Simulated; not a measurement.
# CH₆AlOSbSi, SMILES [SbH2][CH]1[O][AlH][SiH2]1: energies of removing a hydrogen

With the program's Python interface.

At the Python prompt:
```pycon
>>> import dft as az
>>> from ase import Atoms
>>> def energy_of(molecule, charge=0, unpaired=0):
...     calc = molecule.calculation().basis(gaussian='def2-SVP').functional('CAM-B3LYP')
...     if charge:
...         calc = calc.charge(charge)
...     if unpaired:
...         calc = calc.spin('collinear', total=unpaired)
...     report = calc.run().report
...     if report['published_state_doubts']:
...         print('  doubts:', report['published_state_doubts'])
...     return report['free_energy_ev']
...
>>> def without(molecule, index):
...     rest = az.Crystal.molecule()
...     for i, site in enumerate(molecule.cartesian_sites):
...         if i != index:
...             rest = rest.atom(site.symbol, site.position_ang)
...     return rest
...
>>> atoms = Atoms(['Sb', 'C', 'O', 'Al', 'Si', 'H', 'H', 'H', 'H', 'H', 'H'], positions=[
...     (0.4241, 1.2967, 1.7423),
...     (-0.2698, -0.466, 0.7151),
...     (-1.4671, -0.2113, -0.0447),
...     (-0.7474, -0.4254, -1.7733),
...     (1.0156, -1.0136, -0.5446),
...     (-1.2607, 1.6769, 2.2944),
...     (0.1705, 2.307, 0.279),
...     (-0.4154, -1.2539, 1.4467),
...     (-0.8087, 0.5658, -2.9841),
...     (2.1525, -0.0821, -0.6404),
...     (1.2718, -2.4511, -0.4698),
... ])
>>> ch6alosbsi = az.Crystal.molecule_from_ase(atoms)
>>> whole = energy_of(ch6alosbsi, 0)
>>> hydrogen = energy_of(az.Crystal.molecule().atom('H', (0, 0, 0)), 0, 1)
>>> print(f'E(molecule) = {whole:.5f} eV, E(H) = {hydrogen:.5f} eV')
E(molecule) = -24183.52718 eV, E(H) = -13.54842 eV
>>> for index in [6, 7, 8]:
...     radical = energy_of(without(ch6alosbsi, index), 0, 1)
...     print(f'H{index}: homolysis {(radical + hydrogen - whole):.3f} eV')
...
H6: homolysis 2.960 eV
H7: homolysis 4.263 eV
H8: homolysis 3.260 eV
```

Reading the output:
- Total energies depend on the basis set; only differences at equal settings carry meaning.
- The geometry is a force-field or estimated start, not a minimum of this method, and the basis set is short of its limit. All parts are taken at fixed geometry, without zero-point energy.
- def2 sets replace the cores of elements past krypton by effective core potentials.
- The spin-orbit lowering of heavy atoms is left out.
- The whole script took 52 s on 1 thread of Arm Neoverse V1, on a shared host, peak memory 0.56 GiB.
